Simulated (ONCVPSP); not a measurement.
# Pseudopotential generation for tungsten: ONCV, PBE

Do these settings give a usable potential? It is generated, then checked for transferability, scattering, ghosts and hardness.

Method: ONCVPSP 4.0.1.1 (patched build), PBE, scalar-relativistic.

## Step 1: Starting point

The settings as typed:

```
element                 : tungsten (W, Z = 74)
type                    : optimised norm-conserving Vanderbilt (ONCV)
frozen core             : [Kr] 4d10 4f14
valence charge          : 14
reference configuration : 5s2 5p6 5d4 6s2
partial waves           : 5s+6s: rc 1.75 bohr, ncon 4, nbas 7, qcut 5.2 1/bohr, 2 projectors; 5p: rc 1.40 bohr, ncon 3, nbas 6, qcut 4.8 1/bohr, 1 projector; 5d: rc 2.80 bohr, ncon 5, nbas 9, qcut 6 1/bohr, 1 projector
local potential         : polynomial inside 1.35 bohr (lpopt 5, dvloc0 4 Ha)
core correction         : Teter function, fcfact 2.25, rcfact 1.35
```

## Step 2: The generation run

W.dat

```
# ATOM AND REFERENCE CONFIGURATION
# atsym  z   nc   nv     iexc    psfile
  W 74.00   10    4        4      upf
#
#   n    l    f
    1    0    2.00
    2    0    2.00
    2    1    6.00
    3    0    2.00
    3    1    6.00
    3    2   10.00
    4    0    2.00
    4    1    6.00
    4    2   10.00
    4    3   14.00
    5    0    2.00
    5    1    6.00
    5    2    4.00
    6    0    2.00
#
# PSEUDOPOTENTIAL AND OPTIMIZATION
# lmax
    2
#
#   l,   rc,      ep,       ncon, nbas, qcut
    0    1.75    0.00    4    7    5.20
    1    1.40    0.00    3    6    4.80
    2    2.80    0.00    5    9    6.00
#
# LOCAL POTENTIAL
# lloc, lpopt,  rc(5),   dvloc0
    4    5    1.35    4.00
#
# VANDERBILT-KLEINMAN-BYLANDER PROJECTORs
# l, nproj, debl
    0    2    2.80
    1    1    2.20
    2    1    2.90
#
# MODEL CORE CHARGE
# icmod, fcfact, rcfact
    3    2.25    1.35
#
# LOG DERIVATIVE ANALYSIS
# epsh1, epsh2, depsh
   -4.00    5.00    0.02
#
# OUTPUT GRID
# rlmax, drl
    6.00    0.01
#
# TEST CONFIGURATIONS
# ncnf
    4
# nvcnf
#   n    l    f
    4
    5    0    2.00
    5    1    6.00
    5    2    4.00
    6    0    1.00
#
    4
    5    0    2.00
    5    1    6.00
    5    2    4.00
    6    0    0.00
#
    4
    5    0    2.00
    5    1    6.00
    5    2    3.00
    6    0    0.00
#
    5
    5    0    2.00
    5    1    6.00
    5    2    4.00
    6    0    0.00
    6    1    2.00
#
```

Launch:

```
$ oncvpsp.x < W.dat > W.out
```

What the program wrote to W.out (without the consistency checks and plot data):

```text
ONCVPSP  (Optimized Norm-Conservinng Vanderbilt PSeudopotential)
scalar-relativistic version 4.0.1.1, modified

#   n    l    f        energy (Ha)
    1    0    2.00    -2.5540165E+03
    2    0    2.00    -4.4081250E+02
    2    1    6.00    -3.8546869E+02
    3    0    2.00    -1.0152223E+02
    3    1    6.00    -8.5135760E+01
    3    2   10.00    -6.6302367E+01
    4    0    2.00    -2.0944040E+01
    4    1    6.00    -1.5570103E+01
    4    2   10.00    -8.7621447E+00
    4    3   14.00    -1.2203271E+00
    5    0    2.00    -2.9058909E+00
    5    1    6.00    -1.5876493E+00
    5    2    4.00    -1.6464925E-01
    6    0    2.00    -2.0995059E-01

Reference configufation results
  iterations    36
  all-electron total energy (Ha)   -1.61425134D+04

Begin loop to  construct optimized pseudo wave functions
and semi-local pseudopoentials for all angular momenta

Calculating optimized projector #   1

 for l=   0

    Fraction of norm inside rc  0.957958
    Optimizing pswf for qcut=   5.21 a_B^-1,  ecut=  13.56 Ha
    Residual kinetic energy error=  7.76D-04 Ha

    Energy error per electron        Cutoff
         Ha          eV             Ha
         0.01000     0.27211        6.61
         0.00100     0.02721       13.24
         0.00010     0.00272       37.30
         0.00001     0.00027       48.65

Calculating optimized projector #   2

 for l=   0

    Fraction of norm inside rc  0.067986
    Optimizing pswf for qcut=   5.21 a_B^-1,  ecut=  13.56 Ha
    Residual kinetic energy error=  7.58D-04 Ha

    Energy error per electron        Cutoff
         Ha          eV             Ha
         0.01000     0.27211        4.43
         0.00100     0.02721       12.99
         0.00010     0.00272       36.25
         0.00001     0.00027       52.83

Calculating optimized projector #   1

 for l=   1

    Fraction of norm inside rc  0.683043
    Optimizing pswf for qcut=   4.80 a_B^-1,  ecut=  11.51 Ha
    Residual kinetic energy error=  3.63D-03 Ha

    Energy error per electron        Cutoff
         Ha          eV             Ha
         0.01000     0.27211        8.65
         0.00100     0.02721       48.14
         0.00010     0.00272       82.79

Calculating optimized projector #   1

 for l=   2

    Fraction of norm inside rc  0.814382
    Optimizing pswf for qcut=   6.00 a_B^-1,  ecut=  18.01 Ha
    Residual kinetic energy error=  2.92D-07 Ha

    Energy error per electron        Cutoff
         Ha          eV             Ha
         0.01000     0.27211        9.24
         0.00100     0.02721       11.96
         0.00010     0.00272       14.04
         0.00001     0.00027       15.81

Construct Vanderbilt / Kleinmman-Bylander projectors

B matrix Hermiticity error, ll=   0
   1   2    3.5815E-04

  Orthonormal projector coefficients  7.3406E+00  1.7452E+00

Model core correction analysis
  based on d2Exc/dn_idn_j

d2excae - all-electron derivatives

   -2.864947D-02   -2.496484D-02   -1.054594D-02   -1.580830D-03
   -2.496484D-02   -2.512009D-02   -1.429828D-02   -2.556739D-03
   -1.054592D-02   -1.429828D-02   -1.789952D-02   -1.296839D-02
   -1.580716D-03   -2.556396D-03   -1.296653D-02   -2.405101D-02

d2excps - pseudofunction derivatives with no core correction

   -5.153597D-02   -3.455368D-02   -1.187895D-02   -3.584992D-03
   -3.455438D-02   -3.216762D-02   -1.600373D-02   -3.230614D-03
   -1.187908D-02   -1.600379D-02   -1.916984D-02   -1.321234D-02
   -3.586335D-03   -3.230293D-03   -1.321046D-02   -2.433342D-02

rms 2nd derivative error    6.970904E-03

rmatch, rhocmatch    0.9584    9.3372

Teter function model core charge with specified parameters

d2excps - pseudofunction derivatives with core correction

   -3.528092D-02   -2.734293D-02   -1.058764D-02   -2.310071D-03
   -2.734298D-02   -2.758170D-02   -1.509778D-02   -2.781984D-03
   -1.058759D-02   -1.509779D-02   -1.897757D-02   -1.313806D-02
   -2.310003D-03   -2.781624D-03   -1.313617D-02   -2.421211D-02

rms 2nd derivative error    2.016172E-03

Pseudoatom total energy  -68.533160

Diagnostic tests using Vanderbilt-Kleinman-Bylander pseudopotentials
  1 or more projectors used as specified by nproj input data

   l    rcore       rmatch      e in        delta e   norm test  slope test

   0   1.7535983   1.8068413  -2.9058909   0.0000049   1.0001575   1.0001458
   0   1.7535983   1.8068413  -0.2099506   0.0000041   1.0000488   1.0000383

   1   1.4054158   1.4480872  -1.5876493   0.0001158   0.9999857   1.0001196

   2   2.8130055   2.8984144  -0.1646492  -0.0000003   0.9999989   1.0000031

 Testing for bound ghosts
   n   l    E NL Schr. Eq   E Basis Diag.   E Cutoff

   1   0       -2.905886       -2.905873     62.02
   2   0       -0.209947       -0.168592     62.02

   2   1       -1.587533       -1.587174     50.13

   3   2       -0.164650       -0.164456     43.61

 Testing for highly-localized positive-energy ghosts
       l    <radius>/rc     E Basis Diag.   E Cutoff

       0        0.920252        7.642435     62.02  WARNING - GHOST(+)

Test configuration 0

   n   l     f        eae           eps        diff
   1   0  2.0000-2554.01648257
   2   0  2.0000 -440.81249975
   2   1  6.0000 -385.46869021
   3   0  2.0000 -101.52222840
   3   1  6.0000  -85.13576036
   3   2 10.0000  -66.30236720
   4   0  2.0000  -20.94403960
   4   1  6.0000  -15.57010256
   4   2 10.0000   -8.76214472
   4   3 14.0000   -1.22032709
   5   0  2.0000   -2.90589091   -2.90588601    4.91D-06
   5   1  6.0000   -1.58764932   -1.58753347    1.16D-04
   5   2  4.0000   -0.16464925   -0.16464958   -3.28D-07
   6   0  2.0000   -0.20995059   -0.20994650    4.08D-06

    Total energies and differences
      AE_ref= -1.61425134D+04  AE_tst= -1.61425134D+04  dif=  0.00D+00
      PS_ref= -6.85331598D+01  PS_tst= -6.85331598D+01  dif= -5.68D-14
      PSP excitation error=  5.68D-14

Test configuration 1

   n   l     f        eae           eps        diff
   1   0  2.0000-2554.29339267
   2   0  2.0000 -441.08744223
   2   1  6.0000 -385.74369191
   3   0  2.0000 -101.79738334
   3   1  6.0000  -85.41091876
   3   2 10.0000  -66.57739252
   4   0  2.0000  -21.21929772
   4   1  6.0000  -15.84531711
   4   2 10.0000   -9.03722917
   4   3 14.0000   -1.49534176
   5   0  2.0000   -3.18114191   -3.18321325   -2.07D-03
   5   1  6.0000   -1.86379527   -1.86438136   -5.86D-04
   5   2  4.0000   -0.43098130   -0.43101199   -3.07D-05
   6   0  1.0000   -0.44766545   -0.44768478   -1.93D-05

    Total energies and differences
      AE_ref= -1.61425134D+04  AE_tst= -1.61421869D+04  dif=  3.26D-01
      PS_ref= -6.85331598D+01  PS_tst= -6.82065742D+01  dif=  3.27D-01
      PSP excitation error= -1.24D-04

Test configuration 2

   n   l     f        eae           eps        diff
   1   0  2.0000-2554.61257383
   2   0  2.0000 -441.40399517
   2   1  6.0000 -386.06033646
   3   0  2.0000 -102.11383988
   3   1  6.0000  -85.72738216
   3   2 10.0000  -66.89373317
   4   0  2.0000  -21.53583630
   4   1  6.0000  -16.16181158
   4   2 10.0000   -9.35356450
   4   3 14.0000   -1.81143461
   5   0  2.0000   -3.49679521   -3.50217576   -5.38D-03
   5   1  6.0000   -2.17922323   -2.18109882   -1.88D-03
   5   2  4.0000   -0.73062511   -0.73071965   -9.45D-05

    Total energies and differences
      AE_ref= -1.61425134D+04  AE_tst= -1.61416107D+04  dif=  9.03D-01
      PS_ref= -6.85331598D+01  PS_tst= -6.76301190D+01  dif=  9.03D-01
      PSP excitation error= -3.55D-04

Test configuration 3

   n   l     f        eae           eps        diff
   1   0  2.0000-2555.09139038
   2   0  2.0000 -441.88462466
   2   1  6.0000 -386.54100199
   3   0  2.0000 -102.59157382
   3   1  6.0000  -86.20512918
   3   2 10.0000  -67.37199265
   4   0  2.0000  -22.01305344
   4   1  6.0000  -16.63916079
   4   2 10.0000   -9.83111873
   4   3 14.0000   -2.28795387
   5   0  2.0000   -3.96754052   -3.97419279   -6.65D-03
   5   1  6.0000   -2.63955155   -2.64267667   -3.13D-03
   5   2  3.0000   -1.14320517   -1.14295744    2.48D-04

    Total energies and differences
      AE_ref= -1.61425134D+04  AE_tst= -1.61406779D+04  dif=  1.84D+00
      PS_ref= -6.85331598D+01  PS_tst= -6.66972174D+01  dif=  1.84D+00
      PSP excitation error= -4.78D-04

Test configuration 4

   n   l     f        eae           eps        diff
   1   0  2.0000-2554.12999045
   2   0  2.0000 -440.92412088
   2   1  6.0000 -385.58027173
   3   0  2.0000 -101.63435838
   3   1  6.0000  -85.24788010
   3   2 10.0000  -66.41435067
   4   0  2.0000  -21.05643923
   4   1  6.0000  -15.68244262
   4   2 10.0000   -8.87432693
   4   3 14.0000   -1.33243451
   5   0  2.0000   -3.01844930   -3.02213457   -3.69D-03
   5   1  6.0000   -1.70025540   -1.70157005   -1.31D-03
   5   2  4.0000   -0.26252537   -0.26268889   -1.64D-04
   6   1  2.0000   -0.10078846   -0.10074868    3.98D-05

    Total energies and differences
      AE_ref= -1.61425134D+04  AE_tst= -1.61421731D+04  dif=  3.40D-01
      PS_ref= -6.85331598D+01  PS_tst= -6.81923335D+01  dif=  3.41D-01
      PSP excitation error= -5.33D-04
```

It took 5.7 s on 1 thread of Neoverse-N1, shared host.

Partial waves on a coarse radial grid (AE all-electron, PS pseudo):

```
r (bohr)    5p AE   5p PS
   0.140   0.3578  0.0384
   0.280  -0.2966  0.1498
   0.420  -0.5009  0.3184
   0.560  -0.0453  0.5128
   0.700   0.4788  0.6964
   0.840   0.8358  0.8447
   0.980   1.0073  0.9484
   1.120   1.0399  0.9978
   1.260   0.9865  0.9772
   1.400   0.8882  0.8882
   1.540   0.7725  0.7725
   1.680   0.6559  0.6560
   1.820   0.5475  0.5476
   1.960   0.4514  0.4514
   2.100   0.3686  0.3687
   2.240   0.2989  0.2989
   2.380   0.2410  0.2411
   2.520   0.1935  0.1935
   2.660   0.1548  0.1548
   2.800   0.1235  0.1235
   2.940   0.0982  0.0982
   3.080   0.0780  0.0780
   3.220   0.0618  0.0618
   3.360   0.0489  0.0489
   3.500   0.0386  0.0386
   3.640   0.0304  0.0304
```

Densities times 4π (e/bohr³); a dash where the program caps the true core:

```
r (bohr)  pseudo valence  true core  model core
   0.140           5.983          –       20.24
   0.420           8.541          –          15
   0.700            10.2          –       8.093
   0.980           8.879      8.069       3.038
   1.260           5.796      1.428      0.7225
   1.540           2.833     0.3151     0.08606
   1.820           1.356    0.07872    0.001803
   2.100          0.7172    0.02129   0.0004055
   2.380          0.4255   0.006108   0.0001261
   2.660          0.2723   0.001835     5.7e-06
   2.940          0.1803   0.000572   1.507e-05
   3.220          0.1209  0.0001836   4.119e-08
   3.500         0.08115  6.037e-05     2.1e-06
```

## Step 3: Transferability, from the output's test configurations

Excitation and ionisation energies from 5s2 5p6 5d4 6s2, with the error of the potential.

| valence configuration | charge | ΔE all-electron (eV) | error AE − PS (meV) |
| --- | --- | --- | --- |
| 5s2 5p6 5d4 6s1 | +1 | 8.883 | -3.4 |
| 5s2 5p6 5d4 6s0 | +2 | 24.563 | -9.7 |
| 5s2 5p6 5d3 6s0 | +3 | 49.946 | -13 |
| 5s2 5p6 5d4 6s0 6p2 | 0 | 9.260 | -15 |

## Step 4: Logarithmic derivatives

Taken from the files of the generation run. The phase is arctan(r·R′/R) of the radial function R, unwrapped, with energies in Ha. A pole is an energy at which the radial function vanishes at the test radius. The pseudo phase is shifted by a multiple of π to meet the all-electron one at the reference energy. Levels narrower than the energy grid can be missing from the poles. The last column is the largest difference on the grid between −0.5 and +0.5 Ha.

```tsv
channel	radius (bohr)	reference (Ha)	poles AE	poles PS	window around the reference with phases within 0.05 rad (Ha)	largest difference near zero (rad)
s	1.77	-0.21	-2.56	-2.56	the whole range	0.000
p	1.42	-1.59	0.71	0.72	below 3.9	0.001
d	2.85	-0.16	0.05, 2.69	0.05, 2.83	below 0.8	0.003
```

Phases (rad) along the scan:

```
E (Ha)    d AE    d PS    s AE    s PS
 -3.98   1.427   1.428   1.064   1.064
 -3.50   1.416   1.416   0.532   0.533
 -3.02   1.402   1.402  -1.194  -1.194
 -2.54   1.383   1.383  -1.578  -1.578
 -2.06   1.357   1.357  -1.707  -1.707
 -1.58   1.316   1.316  -1.792  -1.792
 -1.10   1.237   1.238  -1.875  -1.875
 -0.62   0.979   0.980  -1.981  -1.981
 -0.14  -1.262  -1.261  -2.145  -2.145
  0.34  -1.802  -1.798  -2.454  -2.454
  0.82  -2.495  -2.449  -3.062  -3.061
  1.30  -4.196  -4.153  -3.766  -3.764
  1.78  -4.533  -4.516  -4.159  -4.158
  2.26  -4.648  -4.634  -4.354  -4.353
  2.74  -4.719  -4.702  -4.464  -4.464
  3.22  -4.785  -4.758  -4.535  -4.535
  3.70  -4.881  -4.823  -4.585  -4.587
  4.18  -5.174  -4.941  -4.624  -4.626
  4.66  -7.102  -5.408  -4.654  -4.659
```

## Step 5: Convergence and ghost test

Read off the output, the cutoffs (Ha) at which the residual kinetic energy of the hardest occupied pseudo-wave falls to 1 and 0.1 mHa per electron: 48 Ha and 83 Ha.

The program's own ghost test: no bound ghost flagged; GHOST(+) flagged for s at 208.0 eV.

Cutoff (Ha) at which the first wave of each channel reaches a given error (Ha per electron):

```
  error     s     p     d
1.0e-02   6.6   8.7   9.2
3.2e-03  10.7  14.8  10.7
1.0e-03  13.2  48.1  12.0
3.2e-04  23.8  58.2  13.0
1.0e-04  37.3  82.8  14.0
```

## Step 6: Results

| quantity | value |
| --- | --- |
| cutoffs for 1 and 0.1 mHa per electron, occupied waves | 48 Ha and 83 Ha |
| bound ghosts | none found |
| GHOST(+) flags | s at 208 eV |
| largest test error (AE − PS) | -15 meV, for 5s2 5p6 5d4 6s0 6p2 |
| largest phase difference near zero energy, channels read | 0.003 rad |
| rms error of d²Exc/dn², without and with the model core | 6.97 and 2.02 mHa |

**Reading.** By total energies transferability is good: the largest error is 15 meV on 9.3 eV, for 5s2 5p6 5d4 6s0 6p2. By its cutoff, 48 Ha for the looser tolerance, it is hard. At the looser tolerance the 5p wave is the slowest; 5s needs 13 Ha. It is free of bound ghosts as far as tested. Near zero energy the phases of the channels with partial waves agree within 0.003 rad. The program also flags highly localised states, GHOST(+) (s). These are tests on the free atom; a crystal test is still owed.
